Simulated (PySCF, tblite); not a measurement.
# C4H10BNO: geometry, infrared bands and NMR shifts

What infrared bands and NMR shifts should C4H10BNO (`CCC#[N+][BH2-]OC`) show?

Programs: tblite 0.8.0 and PySCF 2.14.0, with density-fitted response routines of our own. Each step states its level of theory. These are calculated values for one molecule in the gas phase, unless marked as measured. Atoms are numbered from 0 throughout.

### 1 The molecule as given

17 atoms, charge 0, multiplicity 1; geometry from: force field or distance geometry start.

Bonds of the start (Å): C0–C1 1.49, C1–C2 1.48, C2–N3 1.15, N3–B4 1.49, B4–O5 1.46, O5–C6 1.42, C0–H7 1.12, C0–H8 1.10, C0–H9 1.14, C1–H10 1.12, C1–H11 1.11, B4–H12 1.20, B4–H13 1.22, C6–H14 1.11, C6–H15 1.12, C6–H16 1.10.

### 2 Optimising the geometry with GFN2-xTB

Job settings and geometry (Å):

```
{"job": {"kind": "relax", "xc": "GFN2-xTB", "basis": "xTB"}, "charge": 0, "multiplicity": 1}
C     -3.126100     0.545100     0.034600
C     -2.368100    -0.300500    -0.926600
C     -0.923600    -0.070200    -0.711900
N      0.203100     0.115300    -0.577700
B      1.666100     0.310500    -0.388300
O      1.886200     0.897500     0.933500
C      3.226100     0.556300     1.248900
H     -3.287000     1.564700    -0.388500
H     -2.760900     0.563000     1.071800
H     -4.165400     0.082000     0.112500
H     -2.633100    -1.376600    -0.768400
H     -2.669300    -0.001700    -1.956000
H      2.277200    -0.718200    -0.489100
H      2.107500     1.090100    -1.210800
H      3.178200    -0.506500     1.570500
H      3.526500     1.235600     2.084200
H      3.855600     0.675100     0.351500
```

The run is started by

```bash
$ OMP_NUM_THREADS=1 python probes_run.py task.json out
```

The driver reads the jobs from task.json and runs them one after another.

Standard output:

```text
step      E/eV     max force
  0    -594.49084    2.861
  1    -594.68201    1.632
  2    -594.67696    4.554
  3    -594.79741    0.732
  4    -594.84496    0.803
  5    -594.90219    0.932
  6    -594.92654    0.439
  7    -594.95417    0.496
  8    -594.97231    0.653
  9    -594.98863    0.436
 10    -594.99914    0.247
 11    -595.00844    0.276
 12    -595.01691    0.362
 13    -595.02510    0.316
 14    -595.03195    0.201
 15    -595.03583    0.119
 16    -595.03756    0.102
 17    -595.03880    0.088
 18    -595.04019    0.102
 19    -595.04165    0.127
 20    -595.04296    0.110
 21    -595.04414    0.087
 22    -595.04547    0.121
 23    -595.04721    0.172
 24    -595.04907    0.162
 25    -595.05052    0.093
 26    -595.05166    0.078
 27    -595.05296    0.118
 28    -595.05486    0.187
 29    -595.05732    0.200
 30    -595.05988    0.147
 31    -595.06215    0.112
 32    -595.06444    0.166
 33    -595.06745    0.215
 34    -595.07100    0.186
 35    -595.07392    0.130
 36    -595.07558    0.084
 37    -595.07645    0.065
 38    -595.07690    0.119
 39    -595.07766    0.074
 40    -595.07843    0.057
 41    -595.07902    0.061
 42    -595.07936    0.052
 43    -595.07964    0.051
 44    -595.08002    0.057
 45    -595.08048    0.089
 46    -595.08114    0.113
 47    -595.08185    0.088
 48    -595.08250    0.074
 49    -595.08312    0.065
 50    -595.08388    0.101
 51    -595.08477    0.113
 52    -595.08553    0.069
 53    -595.08601    0.043
 54    -595.08636    0.054
 55    -595.08675    0.077
 56    -595.08723    0.073
 57    -595.08770    0.055
 58    -595.08805    0.039
 59    -595.08833    0.054
 60    -595.08860    0.060
 61    -595.08892    0.047
 62    -595.08945    0.052
 63    -595.08994    0.073
 64    -595.09060    0.074
 65    -595.09133    0.065
 66    -595.09217    0.060
 67    -595.09318    0.076
 68    -595.09454    0.096
 69    -595.09612    0.111
 70    -595.09771    0.099
 71    -595.09944    0.097
 72    -595.10122    0.114
 73    -595.10184    0.201
 74    -595.10456    0.124
 75    -595.10634    0.101
 76    -595.10917    0.077
 77    -595.11010    0.089
 78    -595.11152    0.104
 79    -595.11314    0.101
 80    -595.11399    0.076
 81    -595.11479    0.083
 82    -595.11574    0.089
 83    -595.11694    0.105
 84    -595.11787    0.144
 85    -595.11875    0.088
 86    -595.11947    0.082
 87    -595.12016    0.068
 88    -595.12087    0.094
 89    -595.12214    0.124
 90    -595.12523    0.119
 91    -595.12854    0.160
 92    -595.13133    0.168
 93    -595.13468    0.165
 94    -595.13708    0.122
 95    -595.14119    0.140
 96    -595.14400    0.132
 97    -595.14701    0.127
 98    -595.14969    0.108
 99    -595.15284    0.156
100    -595.15804    0.203
101    -595.16415    0.242
102    -595.16999    0.191
103    -595.17376    0.221
104    -595.17608    0.292
105    -595.17844    0.181
106    -595.18162    0.203
107    -595.18575    0.184
108    -595.18649    0.172
109    -595.18946    0.163
110    -595.19173    0.131
111    -595.19603    0.128
112    -595.20019    0.141
113    -595.20459    0.114
114    -595.20004    0.395
115    -595.20880    0.109
116    -595.20999    0.139
117    -595.21169    0.103
118    -595.21326    0.114
119    -595.21448    0.089
120    -595.21569    0.078
121    -595.21645    0.077
122    -595.21766    0.085
123    -595.21917    0.101
124    -595.22115    0.188
125    -595.22334    0.160
126    -595.22554    0.215
127    -595.22735    0.104
128    -595.22650    0.230
129    -595.22890    0.108
130    -595.22983    0.129
131    -595.23045    0.054
132    -595.23148    0.131
133    -595.23202    0.051
134    -595.23262    0.042
135    -595.23345    0.111
136    -595.23373    0.097
137    -595.23408    0.048
138    -595.23449    0.043
139    -595.23479    0.038
140    -595.23504    0.055
141    -595.23517    0.034
142    -595.23532    0.050
143    -595.23548    0.035
144    -595.23561    0.022
145    -595.23567    0.029
146    -595.23572    0.015
147    -595.23575    0.017
148    -595.23577    0.012
149    -595.23580    0.012
150    -595.23584    0.014
151    -595.23588    0.018
152    -595.23595    0.026
153    -595.23605    0.031
154    -595.23617    0.021
155    -595.23628    0.019
156    -595.23639    0.036
157    -595.23648    0.044
158    -595.23656    0.070
159    -595.23663    0.050
160    -595.23668    0.019
161    -595.23669    0.016
162    -595.23672    0.008
```

The steps of the relaxation: (not every step is listed) (the energy doesn't fall at every step)

```
step  energy from step 0 (eV)  largest force (eV/Å)
   0                   0.0000                2.8607
   1                  -0.1912                1.6322
   2                  -0.1861                4.5539
   3                  -0.3066                0.7320
   4                  -0.3541                0.8027
   5                  -0.4113                0.9316
   6                  -0.4357                0.4389
   7                  -0.4633                0.4956
   8                  -0.4815                0.6529
  22                  -0.5546                0.1208
  36                  -0.5847                0.0840
  50                  -0.5930                0.1008
  64                  -0.5998                0.0743
  78                  -0.6207                0.1043
  92                  -0.6405                0.1681
 106                  -0.6908                0.2026
 120                  -0.7248                0.0775
 134                  -0.7418                0.0420
 148                  -0.7449                0.0117
 157                  -0.7456                0.0436
 158                  -0.7457                0.0696
 159                  -0.7458                0.0504
 160                  -0.7458                0.0188
 161                  -0.7458                0.0162
 162                  -0.7459                0.0078
```

Close pairs (by a distance rule), those that changed most:

```csv
bond,before (Å),after (Å),change (Å)
N3–B4,1.488,1.577,+0.089
C0–H9,1.140,1.087,-0.053
C0–C1,1.488,1.533,+0.045
C1–C2,1.478,1.435,-0.043
B4–H13,1.216,1.182,-0.034
O5–C6,1.418,1.388,-0.030
C0–H7,1.116,1.087,-0.028
B4–O5,1.463,1.437,-0.026
```

The next job starts from the end point, and lists it.

### 3 Infrared spectrum with GFN2-xTB

Job settings and geometry (Å):

```
{"job": {"kind": "ir", "xc": "GFN2-xTB", "basis": "xTB"}, "charge": 0, "multiplicity": 1}
C     -2.416812     0.640527     0.330301
C     -1.860383    -0.517624    -0.505354
C     -0.533040    -0.209464    -0.955737
N      0.514914     0.081888    -1.326410
B      1.974628     0.638344    -1.107588
O      1.907615     1.244673     0.193008
C      1.909454     0.422560     1.311880
H     -2.465312     1.549075    -0.264641
H     -1.781146     0.828812     1.191961
H     -3.416993     0.393990     0.677806
H     -1.826348    -1.436730     0.088016
H     -2.493940    -0.696098    -1.379388
H      2.650000    -0.344209    -1.206176
H      2.116157     1.460166    -1.945836
H      0.959590    -0.131958     1.410104
H      2.031325     1.051357     2.197669
H      2.723293    -0.313818     1.280475
```

Standard output:

```text
mode    cm-1     km/mol
  1      26.6      1.05
  2      42.5      1.91
  3      66.7      3.94
  4     139.7      0.66
  5     161.8      0.40
  6     205.9      0.51
  7     223.0     10.75
  8     325.4      9.52
  9     363.4      6.34
 10     383.8      7.07
 11     493.8     29.84
 12     515.8     19.66
 13     803.1     17.78
 14     821.6     31.21
 15     861.2     55.25
 16     911.1     16.43
 17     959.4     15.03
 18    1021.3    183.94
 19    1059.0      2.62
 20    1065.8     68.50
 21    1075.1     24.81
 22    1113.6     73.40
 23    1141.8      8.40
 24    1165.4     20.62
 25    1176.3     49.51
 26    1203.5      0.69
 27    1290.4      6.40
 28    1407.7      4.71
 29    1418.8      7.63
 30    1421.7      5.56
 31    1483.5      6.63
 32    1487.9      1.05
 33    1491.0      6.38
 34    1505.7      0.52
 35    2352.5     58.10
 36    2389.2    197.65
 37    2530.0    180.46
 38    2801.9     91.30
 39    2888.3     74.44
 40    2947.1      6.68
 41    2958.7     47.28
 42    2960.4     12.03
 43    3047.8     22.16
 44    3051.4     15.64
 45    3055.3     10.51
```

Which atoms move in the most intense modes:

```csv
cm⁻¹,km/mol,atoms
1021,183.9,"H12 40 %, H13 25 %"
1066,68.5,"C1 33 %, C0 25 %, H11 13 %"
1114,73.4,"O5 49 %, C6 36 %"
2352,58.1,"C2 57 %, N3 36 %"
2389,197.7,H12 87 %
2530,180.5,H13 93 %
2802,91.3,H14 90 %
2888,74.4,H16 90 %
```

### 4 Nuclear shieldings: PBE0/pcSseg-1

Settings changed since step 3:

```diff
@@ -1,2 +1,2 @@
-{"job": {"kind": "ir", "xc": "GFN2-xTB", "basis": "xTB"}, "charge": 0, "multiplicity": 1}
+{"job": {"kind": "nmr", "xc": "PBE0", "basis": "pcSseg-1"}, "charge": 0, "multiplicity": 1}
 C     -2.416812     0.640527     0.330301
```

Level: GIAO PBE0/pcSseg-1 NMR shielding, non-relativistic, gas phase.

Standard output:

```text
coarse grid: 13784 points
cycle   1  E = -312.6703583967  dE =  8.189e-01  |g| = 7.493e-01  |ddm| = 3.440e+00
cycle   2  E = -312.1038680349  dE =  5.665e-01  |g| = 1.757e+00  |ddm| = 2.559e+00
cycle   3  E = -312.7953624744  dE = -6.915e-01  |g| = 1.397e-01  |ddm| = 2.034e+00
cycle   4  E = -312.7994129236  dE = -4.050e-03  |g| = 7.064e-02  |ddm| = 1.746e-01
cycle   5  E = -312.8006153440  dE = -1.202e-03  |g| = 1.343e-02  |ddm| = 5.569e-02
cycle   6  E = -312.8006556176  dE = -4.027e-05  |g| = 3.980e-03  |ddm| = 1.307e-02
cycle   7  E = -312.8006582132  dE = -2.596e-06  |g| = 2.379e-03  |ddm| = 4.717e-03
final grid: 131960 points
cycle   8  E = -312.8500640703  dE = -3.753e-05  |g| = 1.052e-02  |ddm| = 2.911e-02
cycle   9  E = -312.8500282228  dE =  3.585e-05  |g| = 1.692e-02  |ddm| = 1.653e-02
cycle  10  E = -312.8500854174  dE = -5.719e-05  |g| = 4.040e-03  |ddm| = 1.154e-02
cycle  11  E = -312.8500889150  dE = -3.498e-06  |g| = 5.615e-04  |ddm| = 2.557e-03
cycle  12  E = -312.8500889719  dE = -5.690e-08  |g| = 1.654e-04  |ddm| = 5.571e-04
cycle  13  E = -312.8500889768  dE = -4.855e-09  |g| = 4.779e-05  |ddm| = 1.733e-04
cycle  14  E = -312.8500889773  dE = -5.311e-10  |g| = 8.403e-06  |ddm| = 4.489e-05
converged SCF energy = -312.8500889773

GIAO shielding tensors (ppm)
atom      isotropic    diamagn.    paramagn.     s11        s22        s33       span
  0 C      173.631     247.404     -73.773    165.108    168.592    187.193     22.085
  1 C      173.963     250.264     -76.301    162.298    174.816    184.776     22.477
  2 C       56.073     271.279    -215.206    -38.401    -34.420    241.040    279.441
  3 N       24.414     338.201    -313.787   -142.736   -105.149    321.127    463.863
  4 B      109.906     190.277     -80.371     97.278    105.133    127.306     30.028
  5 O      292.099     395.446    -103.348    180.466    319.737    376.093    195.627
  6 C      129.322     246.251    -116.929     95.346    112.632    179.986     84.639
  7 H       30.084      29.322       0.761     26.181     28.153     35.916      9.735
  8 H       29.946      31.098      -1.152     25.295     29.169     35.373     10.077
  9 H       30.312      27.433       2.879     25.766     27.186     37.983     12.217
 10 H       28.935      30.441      -1.506     24.341     27.334     35.131     10.790
 11 H       29.042      27.524       1.518     24.003     27.372     35.752     11.750
 12 H       28.915      31.155      -2.241     25.235     29.122     32.387      7.152
 13 H       28.785      30.332      -1.547     25.225     28.720     32.412      7.187
 14 H       28.400      34.574      -6.174     24.429     28.310     32.462      8.033
 15 H       27.718      29.358      -1.640     24.012     25.671     33.470      9.458
 16 H       28.359      29.835      -1.476     24.904     26.064     34.108      9.203
```

Run time: 42 s. Hardware: 1 thread of Arm Neoverse N1, shared host; peak memory 0.75 GiB.

The references, computed at this level on geometries of the same kind, shield at (ppm): 1H TMS 31.72, 13C TMS 186.9, 15N NH3 267.7, 17O H2O 336.1, 11B BF3·OEt2 100.1. Their shielding less the atom's gives the shift. The references are single molecules in the gas phase, so shifts against H2O, NH3, PH3, H3PO4 or CFCl3 are not on the usual liquid scales and can be off by tens of ppm. Atoms listed in one row are averaged.

```csv
atoms,environment,σ (ppm),δ (ppm),δ scaled to CDCl3
C2,nitrilium-type carbon,56.1,130.9,125.8
C6,methyl carbon bonded to O,129.3,57.6,54.3
C0,methyl carbon,173.6,13.3,11.1
C1,sp3 CH2 α to a nitrile,174.0,13.0,10.7
"H14, H15, H16",hydrogen on a methyl carbon bonded to O,28.16,3.56,3.46
"H12, H13","hydrogen on a boron bonded to N, O",28.85,2.87,–
"H10, H11",hydrogen on an sp3 CH2 α to a nitrile,28.99,2.73,2.68
"H7, H8, H9",hydrogen on a methyl carbon,30.11,1.60,1.62
N3,donor nitrogen of a Lewis adduct,24.4,243.3,–
B4,"boron bonded to N, O, 2 H",109.9,-9.8,–
O5,"oxygen bonded to C, B",292.1,44.0,–
```

The scaled column applies a straight-line fit of computed shieldings to shifts measured in CDCl3 (root-mean-square error 0.16 ppm for H, 1.9 ppm for C).

The run also stored atomic charges by several schemes (e):

| atoms | Mulliken | IAO | Hirshfeld | ESP fit |
| --- | --- | --- | --- | --- |
| C0 | -0.28 | -0.41 | -0.09 | -0.20 |
| C1 | -0.22 | -0.29 | -0.03 | 0.08 |
| C2 | 0.26 | 0.24 | 0.18 | 0.21 |
| N3 | -0.33 | -0.02 | -0.02 | -0.15 |
| B4 | 0.31 | -0.04 | 0.02 | 0.25 |
| O5 | -0.55 | -0.45 | -0.22 | -0.41 |
| C6 | -0.02 | -0.18 | -0.05 | -0.01 |

Mayer bond orders: C0–C1 1.03, C1–C2 1.04, C2–N3 2.66, N3–B4 0.56, B4–O5 0.94, O5–C6 0.97.

### 5 Summary of results

| quantity | value |
| --- | --- |
| strongest single infrared mode (GFN2-xTB) | 2389 cm⁻¹, 198 km/mol |
| zero-point energy (GFN2-xTB) | 85.5 kcal/mol |
| 13C shifts against TMS (PBE0/pcSseg-1) | 130.9, 57.6, 13.3, 13.0 ppm |
| 1H shifts against TMS (PBE0/pcSseg-1, means over atoms taken as alike) | 3.56, 2.87, 2.73, 1.60 ppm |
| 15N shifts against NH3 (PBE0/pcSseg-1) | 243.3 ppm |
| 11B shifts against BF3·OEt2 (PBE0/pcSseg-1) | -9.8 ppm |
| 17O shifts against H2O (PBE0/pcSseg-1) | 44.0 ppm |

What this shows: Relaxing lowered the energy by 0.746 eV in 162 steps; the close pair that moved most is N3–B4, from 1.488 to 1.577 Å. No mode is imaginary among the 45: a minimum at this level. The strongest single mode, at 2389 cm⁻¹, moves mainly H12. Unscaled tight-binding wavenumbers are off by several per cent, some by more. Its intensities can rank the bands wrongly. H14, H15, H16 (mean) (hydrogen on a methyl carbon bonded to O) lies farthest downfield among hydrogen, at 3.56 ppm; its carbon carries O, an electronegative neighbour. At PBE0/pcSseg-1: The largest span, 464 ppm, is at N3, where the paramagnetic term is -314 ppm.
